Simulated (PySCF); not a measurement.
# CH₅NO₄Ta−: ligand-field states

Aim: compute the ligand-field states of CH₅NO₄Ta−.

Programs: PySCF 2.14.0, with routines of our own; each step states its level. All values are computed. Atoms count from 0.

### Step 1. The starting structure

12 atoms, charge -1, states of the metal's open shell are computed; geometry from: model geometry, bond lengths from ionic radii.

### Step 2. Ligand-field states: state-averaged CASSCF

The job: settings as JSON, then the geometry in Å.

```
{"job": {"kind": "lf", "basis": {"metal": "x2c-TZVPall", "ligand": "x2c-SVPall"}, "nevpt": true}, "charge": -1, "metal": "Ta", "open_shell": "d2"}
Ta     0.000000     0.000000     0.000000
C      0.000000     0.000000     2.040000
N      0.000000     0.000000     3.200000
H      0.000000     0.000000     4.210000
O      1.959767     0.000000    -0.345560
H      2.491564     0.800000    -0.439330
O     -1.959767     0.000000    -0.345560
H     -2.491564    -0.800000    -0.439330
O      0.000000     1.959767    -0.345560
H     -0.800000     2.491564    -0.439330
O     -0.000000    -1.959767    -0.345560
H      0.800000    -2.491564    -0.439330
```

Level: state-averaged CASSCF of the metal d shell, SC-NEVPT2 on the averaged canonical orbitals, state-interaction spin-orbit coupling.

Started as:

```sh
$ OMP_NUM_THREADS=1 python lf_run.py task.json out
```

One launch serves the whole session: the jobs run in the order shown.

Standard output:

```text
basis functions 190, electrons 124, active (2e, 5o)
stage 1: DIIS on the effective Fock matrix, level shift 0.30
cycle   1  E = -15995.3005973279  dE = -1.600e+04  max|g| = 1.368e+00
cycle   2  E = -15996.0080395424  dE = -7.074e-01  max|g| = 6.773e-01
cycle   3  E = -15996.2615950670  dE = -2.536e-01  max|g| = 3.287e-01
cycle   4  E = -15996.3607794514  dE = -9.918e-02  max|g| = 4.970e-02
cycle   5  E = -15996.3889996903  dE = -2.822e-02  max|g| = 4.628e-02
cycle   6  E = -15996.4075568961  dE = -1.856e-02  max|g| = 3.605e-02
cycle   7  E = -15996.4233239485  dE = -1.577e-02  max|g| = 2.513e-02
cycle   8  E = -15996.4360574020  dE = -1.273e-02  max|g| = 2.316e-02
cycle   9  E = -15996.4423046749  dE = -6.247e-03  max|g| = 2.198e-02
cycle  10  E = -15996.4471699450  dE = -4.865e-03  max|g| = 2.056e-02
cycle  11  E = -15996.4510179492  dE = -3.848e-03  max|g| = 1.788e-02
cycle  12  E = -15996.4538679495  dE = -2.850e-03  max|g| = 1.472e-02
cycle  13  E = -15996.4564244787  dE = -2.557e-03  max|g| = 1.227e-02
cycle  14  E = -15996.4582597841  dE = -1.835e-03  max|g| = 1.150e-02
cycle  15  E = -15996.4592593385  dE = -9.996e-04  max|g| = 1.082e-02
stage 2: quasi-Newton rotations from the point of smallest gradient
cycle  17  E = -15996.4598799973  dE = -6.207e-04  max|g| = 9.909e-03
cycle  18  E = -15996.4617463038  dE = -1.866e-03  max|g| = 5.873e-03
cycle  19  E = -15996.4619434057  dE = -1.971e-04  max|g| = 3.888e-03
cycle  20  E = -15996.4620394729  dE = -9.607e-05  max|g| = 2.114e-03
cycle  21  E = -15996.4621013835  dE = -6.191e-05  max|g| = 1.234e-03
cycle  22  E = -15996.4621083429  dE = -6.959e-06  max|g| = 5.880e-04
cycle  23  E = -15996.4621121835  dE = -3.841e-06  max|g| = 5.084e-04
cycle  24  E = -15996.4621151355  dE = -2.952e-06  max|g| = 3.993e-04
cycle  25  E = -15996.4621178102  dE = -2.675e-06  max|g| = 4.067e-04
cycle  26  E = -15996.4621202939  dE = -2.484e-06  max|g| = 2.779e-04
cycle  27  E = -15996.4621209722  dE = -6.784e-07  max|g| = 9.414e-05
cycle  28  E = -15996.4621210742  dE = -1.019e-07  max|g| = 4.890e-05
cycle  29  E = -15996.4621210921  dE = -1.793e-08  max|g| = 3.071e-05
cycle  30  E = -15996.4621211011  dE = -8.997e-09  max|g| = 1.520e-05
cycle  31  E = -15996.4621211042  dE = -3.132e-09  max|g| = 9.719e-06
converged average energy = -15996.4621211042

 mult deg   label        CASSCF/cm-1   NEVPT2/cm-1
   3   1   3A                  0.0           0.0
   1   1   1B               4900.0        3406.9
   1   1   1B               5317.4        3437.6
   1   1   1A               9863.9        6218.4
   3   2   3E               9057.2       12666.6
   1   2   1E              13432.7       14706.7
   3   2   3E              13020.8       18298.2
   1   2   1E              16134.6       20234.6
   3   1   3B              33632.8       33262.1
   1   1   1B              36319.8       34613.1
   3   2   3E              37332.7       39422.5
   1   2   1E              38227.1       39751.8
   1   1   1A              47174.5       44980.7
   1   1   1A              53891.7       45630.3
   1   1   1A              51452.4       49098.5
   3   1   3A              49037.7       54385.4
   3   1   3B              60289.9       57636.3
   1   1   1B              60838.6       57700.3
   1   1   1A             102865.6       80252.5

spin-orbit levels / cm-1
      0.00  x1  3A 0.96 1A 0.03
    214.37  x2  3A 0.99
   3593.95  x1  1B 0.99
   3611.90  x1  1B 0.99
   6606.74  x1  1A 0.95
  12434.77  x1  3E 0.99
  12453.00  x1  3E 0.99
  12834.74  x2  3E 0.93 1E 0.06
  13530.35  x1  3E 1.00
  13630.48  x1  3E 0.98
  15156.06  x2  1E 0.93 3E 0.06
  18035.10  x1  3E 1.00
  18058.29  x1  3E 0.99
  18434.70  x2  3E 0.93 1E 0.07
  19149.94  x1  3E 1.00
  19156.55  x1  3E 0.99
  20673.01  x2  1E 0.93 3E 0.07
  33626.56  x1  3B 1.00
  33632.35  x2  3B 0.99
  34975.89  x1  1B 1.00
  39111.59  x1  3E 1.00
  39111.74  x1  3E 1.00
  39246.88  x2  3E 0.63 1E 0.36
  40204.46  x1  3E 0.98
  40268.75  x1  3E 1.00
  40462.68  x2  1E 0.63 3E 0.36
  45351.93  x1  1A 0.98
  45978.06  x1  1A 0.99
  49444.21  x1  1A 0.99
  54740.02  x2  3A 1.00
```

Wall time 61 s (1 thread of Arm Neoverse N1, shared host); peak memory 0.57 GiB.

Warnings kept with the result: an active orbital is not mainly the metal shell.

An active orbital is only 41 % metal, under the run's own bar for a metal shell, so levels, ζ, ground spin and magnetism of this run may not be those of the metal's shell and are not read here.

### Step 3. Ligand-field states: state-averaged CASSCF (nevpt False)

Settings changed since step 2:

```diff
@@ -1,2 +1,2 @@
-{"job": {"kind": "lf", "basis": {"metal": "x2c-TZVPall", "ligand": "x2c-SVPall"}, "nevpt": true}, "charge": -1, "metal": "Ta", "open_shell": "d2"}
+{"job": {"kind": "lf", "basis": {"metal": "x2c-TZVPall", "ligand": "x2c-SVPall"}, "nevpt": false}, "charge": -1, "metal": "Ta", "open_shell": "d2"}
 Ta     0.000000     0.000000     0.000000
```

Method: state-averaged CASSCF of the metal d shell, state-interaction spin-orbit coupling.

Standard output:

```text
basis functions 190, electrons 124, active (2e, 5o)
stage 1: DIIS on the effective Fock matrix, level shift 0.30
cycle   1  E = -15995.3005973279  dE = -1.600e+04  max|g| = 1.368e+00
cycle   2  E = -15996.0080395424  dE = -7.074e-01  max|g| = 6.773e-01
cycle   3  E = -15996.2615950670  dE = -2.536e-01  max|g| = 3.287e-01
cycle   4  E = -15996.3607794514  dE = -9.918e-02  max|g| = 4.970e-02
cycle   5  E = -15996.3889996903  dE = -2.822e-02  max|g| = 4.628e-02
cycle   6  E = -15996.4075568961  dE = -1.856e-02  max|g| = 3.605e-02
cycle   7  E = -15996.4233239485  dE = -1.577e-02  max|g| = 2.513e-02
cycle   8  E = -15996.4360574020  dE = -1.273e-02  max|g| = 2.316e-02
cycle   9  E = -15996.4423046749  dE = -6.247e-03  max|g| = 2.198e-02
cycle  10  E = -15996.4471699450  dE = -4.865e-03  max|g| = 2.056e-02
cycle  11  E = -15996.4510179492  dE = -3.848e-03  max|g| = 1.788e-02
cycle  12  E = -15996.4538679495  dE = -2.850e-03  max|g| = 1.472e-02
cycle  13  E = -15996.4564244787  dE = -2.557e-03  max|g| = 1.227e-02
cycle  14  E = -15996.4582597841  dE = -1.835e-03  max|g| = 1.150e-02
cycle  15  E = -15996.4592593385  dE = -9.996e-04  max|g| = 1.082e-02
stage 2: quasi-Newton rotations from the point of smallest gradient
cycle  17  E = -15996.4598799973  dE = -6.207e-04  max|g| = 9.909e-03
cycle  18  E = -15996.4617463038  dE = -1.866e-03  max|g| = 5.873e-03
cycle  19  E = -15996.4619434057  dE = -1.971e-04  max|g| = 3.888e-03
cycle  20  E = -15996.4620394729  dE = -9.607e-05  max|g| = 2.114e-03
cycle  21  E = -15996.4621013835  dE = -6.191e-05  max|g| = 1.234e-03
cycle  22  E = -15996.4621083429  dE = -6.959e-06  max|g| = 5.880e-04
cycle  23  E = -15996.4621121835  dE = -3.841e-06  max|g| = 5.084e-04
cycle  24  E = -15996.4621151355  dE = -2.952e-06  max|g| = 3.993e-04
cycle  25  E = -15996.4621178102  dE = -2.675e-06  max|g| = 4.067e-04
cycle  26  E = -15996.4621202939  dE = -2.484e-06  max|g| = 2.779e-04
cycle  27  E = -15996.4621209722  dE = -6.784e-07  max|g| = 9.414e-05
cycle  28  E = -15996.4621210742  dE = -1.019e-07  max|g| = 4.890e-05
cycle  29  E = -15996.4621210921  dE = -1.793e-08  max|g| = 3.071e-05
cycle  30  E = -15996.4621211011  dE = -8.997e-09  max|g| = 1.520e-05
cycle  31  E = -15996.4621211042  dE = -3.132e-09  max|g| = 9.719e-06
converged average energy = -15996.4621211042

 mult deg   label        CASSCF/cm-1   NEVPT2/cm-1
   3   1   3A                  0.0
   1   1   1B               4900.0
   1   1   1B               5317.4
   3   2   3E               9057.2
   1   1   1A               9863.9
   3   2   3E              13020.8
   1   2   1E              13432.7
   1   2   1E              16134.6
   3   1   3B              33632.8
   1   1   1B              36319.8
   3   2   3E              37332.7
   1   2   1E              38227.1
   1   1   1A              47174.5
   3   1   3A              49037.7
   1   1   1A              51452.4
   1   1   1A              53891.7
   3   1   3B              60289.9
   1   1   1B              60838.6
   1   1   1A             102865.6

spin-orbit levels / cm-1
      0.00  x1  3A 0.98
    146.18  x2  3A 0.99
   4916.34  x1  1B 0.95 3E 0.04
   5269.35  x1  1B 0.92 3E 0.07
   8876.64  x1  3E 0.96 1B 0.04
   8961.70  x1  3E 0.92 1B 0.07
   9264.08  x1  3E 0.56 1A 0.43
   9275.16  x2  3E 0.98
   9871.81  x1  3E 1.00
  10712.43  x1  1A 0.48 3E 0.42 3E 0.08
  12717.67  x1  3E 1.00
  12918.05  x1  3E 0.91 1A 0.08
  13133.89  x2  3E 0.92 1E 0.05
  13802.64  x2  1E 0.93 3E 0.05
  13859.14  x1  3E 0.99
  13884.56  x1  3E 0.99
  16486.83  x2  1E 0.97 3E 0.03
  33936.72  x1  3B 1.00
  33942.26  x2  3B 1.00
  36617.72  x1  1B 1.00
  36981.85  x1  3E 1.00
  36982.25  x1  3E 1.00
  37269.79  x2  3E 0.80 1E 0.19
  38119.46  x1  3E 0.99
  38120.74  x1  3E 0.99
  38722.47  x2  1E 0.80 3E 0.19
  47406.13  x1  1A 0.96 3A 0.04
  49365.46  x2  3A 0.99
  49388.82  x1  3A 0.94 1A 0.04
  51784.53  x1  1A 0.98
```

Wall time 52 s (1 thread of Arm Neoverse N1, shared host); peak memory 0.57 GiB.

Warnings kept with the result: an active orbital is not mainly the metal shell.

An active orbital is only 41 % metal, under the run's own bar for a metal shell, so levels, ζ, ground spin and magnetism of this run may not be those of the metal's shell and are not read here.

### Step 4. Ligand-field states: state-averaged CASSCF (freeze False)

Settings changed since step 3:

```diff
@@ -1,2 +1,2 @@
-{"job": {"kind": "lf", "basis": {"metal": "x2c-TZVPall", "ligand": "x2c-SVPall"}, "nevpt": false}, "charge": -1, "metal": "Ta", "open_shell": "d2"}
+{"job": {"kind": "lf", "basis": {"metal": "x2c-TZVPall", "ligand": "x2c-SVPall"}, "nevpt": true, "freeze": false}, "charge": -1, "metal": "Ta", "open_shell": "d2"}
 Ta     0.000000     0.000000     0.000000
```

Method: state-averaged CASSCF of the metal d shell, SC-NEVPT2 on the averaged canonical orbitals, state-interaction spin-orbit coupling.

Standard output:

```text
basis functions 190, electrons 124, active (2e, 5o)
stage 1: DIIS on the effective Fock matrix, level shift 0.30
cycle   1  E = -15995.3005973279  dE = -1.600e+04  max|g| = 1.368e+00
cycle   2  E = -15996.0080395424  dE = -7.074e-01  max|g| = 6.773e-01
cycle   3  E = -15996.2615950670  dE = -2.536e-01  max|g| = 3.287e-01
cycle   4  E = -15996.3607794514  dE = -9.918e-02  max|g| = 4.970e-02
cycle   5  E = -15996.3889996903  dE = -2.822e-02  max|g| = 4.628e-02
cycle   6  E = -15996.4075568961  dE = -1.856e-02  max|g| = 3.605e-02
cycle   7  E = -15996.4233239485  dE = -1.577e-02  max|g| = 2.513e-02
cycle   8  E = -15996.4360574020  dE = -1.273e-02  max|g| = 2.316e-02
cycle   9  E = -15996.4423046749  dE = -6.247e-03  max|g| = 2.198e-02
cycle  10  E = -15996.4471699450  dE = -4.865e-03  max|g| = 2.056e-02
cycle  11  E = -15996.4510179492  dE = -3.848e-03  max|g| = 1.788e-02
cycle  12  E = -15996.4538679495  dE = -2.850e-03  max|g| = 1.472e-02
cycle  13  E = -15996.4564244787  dE = -2.557e-03  max|g| = 1.227e-02
cycle  14  E = -15996.4582597841  dE = -1.835e-03  max|g| = 1.150e-02
cycle  15  E = -15996.4592593385  dE = -9.996e-04  max|g| = 1.082e-02
stage 2: quasi-Newton rotations from the point of smallest gradient
cycle  17  E = -15996.4598799973  dE = -6.207e-04  max|g| = 9.909e-03
cycle  18  E = -15996.4617463038  dE = -1.866e-03  max|g| = 5.873e-03
cycle  19  E = -15996.4619434057  dE = -1.971e-04  max|g| = 3.888e-03
cycle  20  E = -15996.4620394729  dE = -9.607e-05  max|g| = 2.114e-03
cycle  21  E = -15996.4621013835  dE = -6.191e-05  max|g| = 1.234e-03
cycle  22  E = -15996.4621083429  dE = -6.959e-06  max|g| = 5.880e-04
cycle  23  E = -15996.4621121835  dE = -3.841e-06  max|g| = 5.084e-04
cycle  24  E = -15996.4621151355  dE = -2.952e-06  max|g| = 3.993e-04
cycle  25  E = -15996.4621178102  dE = -2.675e-06  max|g| = 4.067e-04
cycle  26  E = -15996.4621202939  dE = -2.484e-06  max|g| = 2.779e-04
cycle  27  E = -15996.4621209722  dE = -6.784e-07  max|g| = 9.414e-05
cycle  28  E = -15996.4621210742  dE = -1.019e-07  max|g| = 4.890e-05
cycle  29  E = -15996.4621210921  dE = -1.793e-08  max|g| = 3.071e-05
cycle  30  E = -15996.4621211011  dE = -8.997e-09  max|g| = 1.520e-05
cycle  31  E = -15996.4621211042  dE = -3.132e-09  max|g| = 9.719e-06
converged average energy = -15996.4621211042

 mult deg   label        CASSCF/cm-1   NEVPT2/cm-1
   3   1   3A                  0.0           0.0
   1   1   1B               4900.0        3403.0
   1   1   1B               5317.4        3433.6
   1   1   1A               9863.9        6211.9
   3   2   3E               9057.2       12851.6
   1   2   1E              13432.7       14883.3
   3   2   3E              13020.8       18336.7
   1   2   1E              16134.6       20264.8
   3   1   3B              33632.8       33481.7
   1   1   1B              36319.8       34822.2
   3   2   3E              37332.7       39280.8
   1   2   1E              38227.1       39611.0
   1   1   1A              47174.5       45162.1
   1   1   1A              53891.7       45745.7
   1   1   1A              51452.4       49232.3
   3   1   3A              49037.7       54439.8
   3   1   3B              60289.9       57527.6
   1   1   1B              60838.6       57591.3
   1   1   1A             102865.6       79946.1

spin-orbit levels / cm-1
      0.00  x1  3A 0.96 1A 0.03
    214.79  x2  3A 0.99
   3591.11  x1  1B 0.99
   3609.58  x1  1B 0.99
   6602.59  x1  1A 0.95
  12617.54  x1  3E 0.99
  12635.00  x1  3E 0.99
  13017.73  x2  3E 0.93 1E 0.06
  13714.38  x1  3E 1.00
  13811.19  x1  3E 0.98
  15332.11  x2  1E 0.93 3E 0.06
  18073.29  x1  3E 1.00
  18096.41  x1  3E 0.99
  18472.40  x2  3E 0.93 1E 0.07
  19188.44  x1  3E 1.00
  19195.07  x1  3E 0.99
  20703.79  x2  1E 0.93 3E 0.07
  33844.98  x1  3B 1.00
  33850.60  x2  3B 0.99
  35183.67  x1  1B 1.00
  38969.47  x1  3E 1.00
  38969.63  x1  3E 1.00
  39105.13  x2  3E 0.63 1E 0.36
  40067.72  x1  3E 0.98
  40127.32  x1  3E 1.00
  40321.82  x2  1E 0.63 3E 0.36
  45528.98  x1  1A 0.98
  46092.15  x1  1A 0.99
  49576.02  x1  1A 0.99
  54793.12  x2  3A 1.00
```

Run time: 59 s. Hardware: 1 thread of Arm Neoverse N1, shared host; peak memory 0.57 GiB.

Warnings kept with the result: an active orbital is not mainly the metal shell.

An active orbital is only 41 % metal, under the run's own bar for a metal shell, so levels, ζ, ground spin and magnetism of this run may not be those of the metal's shell and are not read here.

### Step 5. Ligand-field states: state-averaged CASSCF (solvent dichloromethane) in dichloromethane

Settings changed since step 4:

```diff
@@ -1,2 +1,2 @@
-{"job": {"kind": "lf", "basis": {"metal": "x2c-TZVPall", "ligand": "x2c-SVPall"}, "nevpt": true, "freeze": false}, "charge": -1, "metal": "Ta", "open_shell": "d2"}
+{"job": {"kind": "lf", "basis": {"metal": "x2c-TZVPall", "ligand": "x2c-SVPall"}, "nevpt": true, "solvent": "dichloromethane"}, "charge": -1, "metal": "Ta", "open_shell": "d2"}
 Ta     0.000000     0.000000     0.000000
```

Level: state-averaged CASSCF of the metal d shell, SC-NEVPT2 on the averaged canonical orbitals, state-interaction spin-orbit coupling.

Standard output:

```text
basis functions 190, electrons 124, active (2e, 5o)
stage 1: DIIS on the effective Fock matrix, level shift 0.30
cycle   1  E = -15995.4221101089  dE = -1.600e+04  max|g| = 1.367e+00
cycle   2  E = -15996.1488457900  dE = -7.267e-01  max|g| = 6.763e-01
cycle   3  E = -15996.3952053989  dE = -2.464e-01  max|g| = 3.245e-01
cycle   4  E = -15996.4844669977  dE = -8.926e-02  max|g| = 5.464e-02
cycle   5  E = -15996.5079296433  dE = -2.346e-02  max|g| = 4.138e-02
cycle   6  E = -15996.5224656826  dE = -1.454e-02  max|g| = 2.693e-02
cycle   7  E = -15996.5348617208  dE = -1.240e-02  max|g| = 2.236e-02
cycle   8  E = -15996.5435445409  dE = -8.683e-03  max|g| = 2.211e-02
cycle   9  E = -15996.5475599271  dE = -4.015e-03  max|g| = 2.038e-02
cycle  10  E = -15996.5509151278  dE = -3.355e-03  max|g| = 1.856e-02
cycle  11  E = -15996.5533966595  dE = -2.482e-03  max|g| = 1.595e-02
cycle  12  E = -15996.5551804775  dE = -1.784e-03  max|g| = 1.309e-02
cycle  13  E = -15996.5568089093  dE = -1.628e-03  max|g| = 9.721e-03
cycle  14  E = -15996.5578180530  dE = -1.009e-03  max|g| = 8.160e-03
cycle  15  E = -15996.5585720799  dE = -7.540e-04  max|g| = 8.008e-03
cycle  16  E = -15996.5591432916  dE = -5.712e-04  max|g| = 7.700e-03
cycle  17  E = -15996.5595466206  dE = -4.033e-04  max|g| = 7.281e-03
cycle  18  E = -15996.5598156512  dE = -2.690e-04  max|g| = 6.864e-03
cycle  19  E = -15996.5602266227  dE = -4.110e-04  max|g| = 5.976e-03
cycle  20  E = -15996.5605365397  dE = -3.099e-04  max|g| = 5.054e-03
cycle  21  E = -15996.5607772160  dE = -2.407e-04  max|g| = 4.128e-03
cycle  22  E = -15996.5609181018  dE = -1.409e-04  max|g| = 3.385e-03
cycle  23  E = -15996.5610560109  dE = -1.379e-04  max|g| = 2.387e-03
cycle  24  E = -15996.5611200108  dE = -6.400e-05  max|g| = 1.698e-03
cycle  25  E = -15996.5611560333  dE = -3.602e-05  max|g| = 1.137e-03
cycle  26  E = -15996.5611720621  dE = -1.603e-05  max|g| = 7.476e-04
cycle  27  E = -15996.5611790383  dE = -6.976e-06  max|g| = 4.870e-04
cycle  28  E = -15996.5611820123  dE = -2.974e-06  max|g| = 3.148e-04
cycle  29  E = -15996.5611832902  dE = -1.278e-06  max|g| = 1.951e-04
cycle  30  E = -15996.5611837782  dE = -4.880e-07  max|g| = 1.348e-04
cycle  31  E = -15996.5611839646  dE = -1.864e-07  max|g| = 9.723e-05
cycle  32  E = -15996.5611840464  dE = -8.175e-08  max|g| = 6.607e-05
cycle  33  E = -15996.5611840818  dE = -3.541e-08  max|g| = 4.156e-05
cycle  34  E = -15996.5611840964  dE = -1.465e-08  max|g| = 2.535e-05
cycle  35  E = -15996.5611841020  dE = -5.632e-09  max|g| = 1.362e-05
cycle  36  E = -15996.5611841042  dE = -2.152e-09  max|g| = 8.480e-06
converged average energy = -15996.5611841042

 mult deg   label        CASSCF/cm-1   NEVPT2/cm-1
   3   1   3A                  0.0           0.0
   1   1   1B               5102.2        3777.4
   1   1   1B               5549.6        3779.6
   1   1   1A              10133.1        6875.7
   3   2   3E               8355.1       10870.3
   1   2   1E              13632.2       13662.4
   3   2   3E              11442.0       15669.5
   1   2   1E              14431.6       17617.5
   3   1   3B              27189.3       28017.2
   1   1   1B              29775.4       29499.1
   1   1   1A              42037.4       35618.3
   3   2   3E              39497.0       39632.8
   1   2   1E              40508.3       40052.6
   1   1   1A              51009.5       43778.7
   1   1   1A              49446.1       51301.6
   3   1   3A              48283.5       52045.7
   3   1   3B              59400.3       53803.4
   1   1   1B              59928.2       53842.1
   1   1   1A             105890.6       80133.9

spin-orbit levels / cm-1
      0.00  x1  3A 0.96 1A 0.03
    254.16  x2  3A 0.99
   3948.37  x1  1B 0.97
   3978.69  x1  1B 0.98
   7306.07  x1  1A 0.94
  10699.38  x1  3E 0.98
  10747.68  x1  3E 0.97
  11134.67  x2  3E 0.95 1E 0.04
  11803.59  x1  3E 0.99
  11939.12  x1  3E 0.95
  14121.47  x2  1E 0.93 3E 0.04
  15485.19  x1  3E 0.99
  15535.92  x1  3E 0.98
  15895.81  x2  3E 0.90 1E 0.07
  16617.50  x1  3E 0.99
  16634.76  x1  3E 0.98
  18144.00  x2  1E 0.92 3E 0.07
  28480.58  x1  3B 0.99
  28492.27  x2  3B 0.99
  29960.29  x1  1B 0.99
  36034.22  x1  1A 0.99
  39306.05  x1  3E 1.00
  39306.25  x1  3E 1.00
  39472.62  x2  3E 0.65 1E 0.35
  40603.69  x1  3E 0.99
  40621.82  x1  3E 0.99
  40867.34  x2  1E 0.64 3E 0.35
  44210.45  x1  1A 0.99
  51724.83  x1  1A 0.95 3A 0.04
  52503.80  x2  3A 0.99
```

It took 59 s on 1 thread of Arm Neoverse N1, shared host; peak memory 0.57 GiB.

Warnings kept with the result: an active orbital is not mainly the metal shell.

An active orbital is only 42 % metal, under the run's own bar for a metal shell, so levels, ζ, ground spin and magnetism of this run may not be those of the metal's shell and are not read here.

### Step 6. Summary of results

| quantity | value |
| --- | --- |
| ligand-field states | no level gives a usable value |

In words: Steps 2, 3, 4, 5 are set aside: its active space failed the test for the metal's shell.
